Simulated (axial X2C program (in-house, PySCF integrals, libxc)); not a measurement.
# All-electron X2C curves of SeMn, part 2 of 2

Computed with an in-house X2C program for linear molecules on PySCF integrals; all-electron X2C, Se dyall-cv3z, Mn dyall-cv3z. Earlier steps stand in the parts before.

### 9 PBE0, 2c

State followed: Ω = 5/2 (excess of +ω over −ω: ω = 5/2). The scan is laid around 2.194 Å, a first estimate of the minimum, and this SCF restarts from the orbitals of the search.

Output at 2.194 Å:

```text
two-component X2C + atomic mean field  PBE0
basis functions 210  fitting functions 1187  grid points 5800
iter        total energy     max residual
   1      -3586.961264620     5.63e-06
   2      -3586.961264623     6.59e-06
   3      -3586.961264623     4.54e-06
converged
one-electron -5384.34609513  Coulomb 1734.36876309  exact exchange -34.56006662  xc functional -106.24075128  nuclear repulsion 205.01396047  atomic mean-field constant -1.19707516
```

Along the bond, energies from the lowest point:

| R (Å) | E (eV) | μ (D) | HOMO (eV) | LUMO (eV) | iterations |
| --- | --- | --- | --- | --- | --- |
| 1.909 | 0.9773 | 4.78 | -5.93 | -2.73 | 14 |
| 1.996 | 0.4039 | 5.19 | -5.89 | -2.96 | 12 |
| 2.062 | 0.1593 | 5.47 | -5.86 | -3.11 | 12 |
| 2.128 | 0.0342 | 5.72 | -5.81 | -3.26 | 12 |
| 2.194 | 0.0000 | 5.92 | -5.77 | -3.38 | 3 |
| 2.271 | 0.0450 | 6.12 | -5.72 | -3.51 | 13 |
| 2.348 | 0.1546 | 6.26 | -5.68 | -3.62 | 14 |
| 2.446 | 0.3549 | 6.36 | -5.65 | -3.72 | 15 |
| 2.567 | 0.6414 | 6.26 | -5.69 | -3.81 | 15 |
| 2.743 | 1.0070 | 4.68 | -5.77 | -3.82 | 20 |

Dipoles are positive if Mn is the positive end.

Outer spinors at the reference distance:

```tsv
ω	occupied	ε (eV)	atomic character	λ mixture
-1/2	yes	-17.66	76% Se s, 10% Mn p, 7% Mn d	100% σ
1/2	yes	-17.56	75% Se s, 9% Mn p, 9% Mn d	100% σ
-1/2	yes	-10.61	96% Mn d, 3% Se p	100% π
-3/2	yes	-10.57	100% Mn d	100% δ
3/2	yes	-10.56	96% Mn d, 3% Se p	100% π
5/2	yes	-10.49	100% Mn d	100% δ
1/2	yes	-10.44	87% Mn d, 7% Se p, 4% Se s	100% σ
-1/2	yes	-7.82	72% Se p, 11% Mn s, 10% Mn d	99% σ, 1% π
1/2	yes	-7.41	47% Mn s, 45% Se p, 4% Mn d	98% σ, 2% π
1/2	yes	-6.38	73% Se p, 18% Mn d, 7% Mn p	98% π, 2% σ
-3/2	yes	-6.19	72% Se p, 21% Mn d, 7% Mn p	100% π
-1/2	yes	-5.98	79% Se p, 14% Mn p, 6% Mn d	99% π, 1% σ
3/2	yes	-5.77	78% Se p, 15% Mn p, 6% Mn d	100% π
1/2	no	-3.38	40% Mn p, 30% Se p, 26% Mn s	100% σ
-1/2	no	-2.66	65% Mn s, 16% Mn p, 14% Mn d	100% σ
1/2	no	-1.49	76% Mn d, 12% Mn p, 10% Se p	100% π
-3/2	no	-1.48	74% Mn d, 13% Mn p, 11% Se p	100% π
```

PBE0 fields in the half plane through the axis: z from -2.4 to 4.5 Å across, distance from the axis 0.15 to 2.25 Å upwards; Se lies at z = 0 and Mn at z = 2.194 Å; the ELF is damped to zero where the density is low.

log10 density (e/bohr³). Ten even steps from ' ' (-4.45 ) to '@' (1.42 ):
```
    ......::::::::::::::::::::::::::......      
  ....::::::--------------------::::::::....    
  ..::::------========----------------::::....  
....::----========================------::::....
..::::--====++++++++++++======++++====----::....
..::----==++++******++++++++++****++====--::::..
..::--====++**######**++++**######**++==----::..
..::--==++++**%%@@%%****++**%%@@%%##**==----::..
```

ELF. Ten even steps from '0' (0.00 ) to '9' (0.83 ):
```
000001233332222222110000
000123566654433443321000
000246788876544433332100
001368999987643223332100
002579999998621222222100
013689854588523553211100
013688425237428997211100
014787292916449529310000
```

No constants are quoted: the solution changes its character somewhere along the scan, so the fit is set aside.

### 10 HF, 2c

The SCF at the reference distance of 2.194 Å:

```text
two-component X2C + atomic mean field  HF
basis functions 210  fitting functions 1187  grid points 5800
iter        total energy     max residual
   1      -3584.400713208     1.70e-01
   2      -3584.451953025     2.64e-02
   3      -3584.460535832     1.38e-02
   4      -3584.463412599     6.42e-03
   5      -3584.465770542     3.66e-03
   6      -3584.466983688     3.02e-03
   7      -3584.467922635     2.39e-03
   8      -3584.468755976     1.19e-03
   9      -3584.468960512     9.65e-04
  10      -3584.469118872     9.72e-04
  11      -3584.469267476     9.54e-04
  12      -3584.469409676     9.19e-04
  13      -3584.469542069     8.32e-04
  14      -3584.469810928     5.68e-04
  15      -3584.469946671     3.64e-04
  16      -3584.469983634     3.50e-04
  17      -3584.470081514     2.41e-04
  18      -3584.470082286     1.34e-04
  19      -3584.470091254     2.14e-04
  20      -3584.470095609     9.08e-05
  21      -3584.470096711     6.75e-05
  22      -3584.470096978     4.66e-05
  23      -3584.470097113     3.66e-05
  24      -3584.470097133     2.08e-05
  25      -3584.470097154     1.02e-05
  26      -3584.470097163     5.75e-06
  27      -3584.470097164     2.47e-06
converged
one-electron -5383.12350848  Coulomb 1733.32045559  exact exchange -138.48392960  xc functional 0.00000000  nuclear repulsion 205.01396047  atomic mean-field constant -1.19707516
```

No constants are quoted: the solution changes its character somewhere along the scan, so the fit is set aside.

### 11 TPSSh, 2c

The SCF at the reference distance of 2.194 Å:

```text
two-component X2C + atomic mean field  TPSSh
basis functions 210  fitting functions 1187  grid points 5800
iter        total energy     max residual
   1      -3587.401113162     2.49e-02
   2      -3587.402657163     7.59e-03
   3      -3587.394918113     2.67e-02
   4      -3587.402326284     1.45e-02
   5      -3587.403723451     1.51e-03
   6      -3587.403761434     4.13e-04
   7      -3587.403768829     3.84e-04
   8      -3587.403770168     1.12e-04
   9      -3587.403770285     1.18e-05
  10      -3587.403770290     8.27e-06
  11      -3587.403770291     1.98e-06
converged
one-electron -5384.06861514  Coulomb 1734.05055983  exact exchange -13.81697767  xc functional -127.38562264  nuclear repulsion 205.01396047  atomic mean-field constant -1.19707516
```

Re = 2.176 Å, ωe = 375 cm⁻¹, ωexe = 1.1 cm⁻¹, Be = 0.1093 cm⁻¹, De = 3.21 eV, μ = 5.54 D.

### 12 Correlated methods, 2c

Correlated methods: 13 electrons correlated (frozen shells, counted by type: Se 3 s, 2 p, 1 d; Mn 3 s, 2 p), 277 virtual spinors in MP2, 90 natural virtuals in coupled cluster.

Output of the correlated part at 2.194 Å:

```text
correlated 13  virtual 277  natural virtual 90  E(MP2) -0.260788439  MP2 remainder -0.015173631
iter   CCSD correlation   residual
   1     -0.261371529   1.24e-01
   2     -0.270054654   6.88e-02
   3     -0.274515571   4.71e-02
   4     -0.277064638   3.14e-02
   5     -0.278095868   1.76e-02
   6     -0.278607172   1.23e-02
   7     -0.278923485   8.52e-03
   8     -0.279059555   4.80e-03
   9     -0.279126553   2.19e-03
  10     -0.279147903   9.24e-04
  11     -0.279156313   4.43e-04
  12     -0.279157021   2.29e-04
  13     -0.279158319   1.26e-04
  14     -0.279160330   6.63e-05
  15     -0.279162218   3.78e-05
  16     -0.279163362   2.09e-05
  17     -0.279164016   1.34e-05
  18     -0.279164329   9.44e-06
  19     -0.279164605   7.01e-06
  20     -0.279164748   4.57e-06
  21     -0.279164815   2.47e-06
  22     -0.279164819   1.36e-06
(T) -0.012033352  T1 0.1067  D1 0.3537  max T2 0.060
```

MP2: No constants are quoted: the reference changes its character somewhere along the scan, so the fit is set aside.

CCSD: No constants are quoted: the reference changes its character somewhere along the scan, so the fit is set aside.

CCSD(T): No constants are quoted: the reference changes its character somewhere along the scan, so the fit is set aside.

### 13 A higher determinant, 2c

State: Ω = 3/2 (excess of +ω over −ω: ω = 1/2, ω = -3/2, ω = 5/2).

Output at the reference distance:

```text
two-component X2C + atomic mean field  PBE0
basis functions 210  fitting functions 1187  grid points 5800
iter        total energy     max residual
   1      -3586.930398246     3.90e-05
   2      -3586.930398258     5.03e-05
   3      -3586.930398287     1.88e-05
   4      -3586.930398294     1.08e-05
   5      -3586.930398297     2.17e-06
   6      -3586.930398298     7.63e-07
converged
one-electron -5382.37874537  Coulomb 1732.43091802  exact exchange -34.57297162  xc functional -106.22648464  nuclear repulsion 205.01396047  atomic mean-field constant -1.19707516
```

| R (Å) | E above the lowest PBE0 point (eV) |
| --- | --- |
| 1.909 | 2.627 |
| 1.996 | 1.807 |
| 2.062 | 1.372 |
| 2.128 | 1.059 |
| 2.194 | 0.840 |
| 2.271 | 0.679 |
| 2.348 | 0.598 |
| 2.446 | 0.581 |
| 2.567 | 0.653 |

No constants are quoted: too few points lie around the minimum for a second fit to confirm the first.

### 14 The 2c curves together

Energy (eV) of the followed determinant, 2c, from each level's lowest point:

| R (Å) | PBE0 (jumps) | HF (jumps) | MP2 (its reference jumps) | CCSD (its reference jumps) | CCSD(T) (its reference jumps) | TPSSh |
| --- | --- | --- | --- | --- | --- | --- |
| 1.909 | 0.977 | 2.460 | 0.965 | n/a | n/a | 0.902 |
| 1.996 | 0.404 | 1.592 | 0.348 | 0.502 | 0.458 | 0.353 |
| 2.062 | 0.159 | 1.140 | 0.097 | 0.204 | 0.172 | 0.126 |
| 2.128 | 0.034 | 0.811 | 0.000 | 0.040 | 0.020 | 0.018 |
| 2.194 | 0.000 | 0.563 | 0.047 | 0.000 | 0.000 | 0.000 |
| 2.271 | 0.045 | 0.332 | 0.091 | 0.067 | 0.099 | 0.063 |
| 2.348 | 0.155 | 0.162 | 0.055 | 0.133 | 0.200 | 0.190 |
| 2.446 | 0.355 | 0.034 | 0.012 | 0.148 | 0.237 | 0.415 |
| 2.567 | 0.641 | 0.000 | 0.038 | n/a | n/a | 0.739 |
| 2.743 | 1.007 | 0.114 | 0.208 | n/a | n/a | 1.228 |

Time for the job: 4.5 min (1 thread of Arm Neoverse V1, shared host).

### 15 Results

What follows sums up all 2 parts.

Lowest determinant that the search found at its distance, spin-free: M_S = 5/2, Λ = 0 (beyond closed shells: σα, π+α, π-α, δ+α, δ-α).

Lowest determinant that the search found at its distance, 2c: Ω = 5/2 (excess of +ω over −ω: ω = 5/2).

```json
{"Hamiltonian": "spin-free", "level": "PBE0", "Re (Å)": "2.188", "ωe (cm⁻¹)": "368", "De (eV)": "2.79", "μ (D)": "5.95"}
{"Hamiltonian": "spin-free", "level": "HF", "Re (Å)": "2.411", "ωe (cm⁻¹)": "254.2", "De (eV)": "0.919", "μ (D)": "5.65"}
{"Hamiltonian": "spin-free", "level": "CCSD", "Re (Å)": "2.238", "ωe (cm⁻¹)": "331", "De (eV)": "1.77", "μ (D)": "n/a"}
{"Hamiltonian": "spin-free", "level": "CCSD(T)", "Re (Å)": "2.226", "ωe (cm⁻¹)": "340", "De (eV)": "1.91", "μ (D)": "n/a"}
{"Hamiltonian": "spin-free", "level": "TPSSh", "Re (Å)": "2.174", "ωe (cm⁻¹)": "377", "De (eV)": "3.23", "μ (D)": "5.56"}
{"Hamiltonian": "2c", "level": "TPSSh", "Re (Å)": "2.176", "ωe (cm⁻¹)": "375", "De (eV)": "3.21", "μ (D)": "5.54"}
```

Dipoles are positive if Mn is the positive end. No constants: spin-free MP2 (the reference is strongly spin-contaminated); 2c PBE0 (the solution changes its character somewhere along the scan, so the fit is set aside); 2c HF (the solution changes its character somewhere along the scan, so the fit is set aside); 2c MP2 (the reference changes its character somewhere along the scan, so the fit is set aside); 2c CCSD (the reference changes its character somewhere along the scan, so the fit is set aside); 2c CCSD(T) (the reference changes its character somewhere along the scan, so the fit is set aside).

Time per point (s) on 1 thread of Arm Neoverse V1, shared host (2c runs); the times are rough: TPSSh 1.3.

**Reading.** At TPSSh, going from spin-free to two-component changes Re by +2 mÅ, ωe by -0.5 %, which is small (part of it comes from the scalar share of the two-electron terms). De moves by -0.02 eV; both De rest on single-determinant atoms, which can miss part of an open shell's spin–orbit lowering.

De refers to Se + Mn, each in the lowest determinant found, which need not be this curve's own limit. The state is a single determinant with fixed occupations, the lowest that a limited PBE0 search found. Dissociation energies refer to the lowest single-determinant-based atoms at the same level and basis. Density functionals use the spin component along the axis (collinear). Coupled cluster ran in a truncated set of natural virtual spinors; the MP2 energy of the rest was added. The meta-GGAs lack a current-density term, which matters for open shells with orbital currents, atoms included. With several unpaired electrons one determinant need not be a pure state. The spin-free determinant is spin-contaminated at some levels. T1 at Re is 0.050 (Lee–Taylor), above the customary mark of 0.02.

Time and hardware: 13 timed runs behind this (inputs of 2 atoms) took 4.3 to 75 s of wall time each (median 11 s), on one thread of Arm Neoverse V1. The machines were shared, so the times are rough.
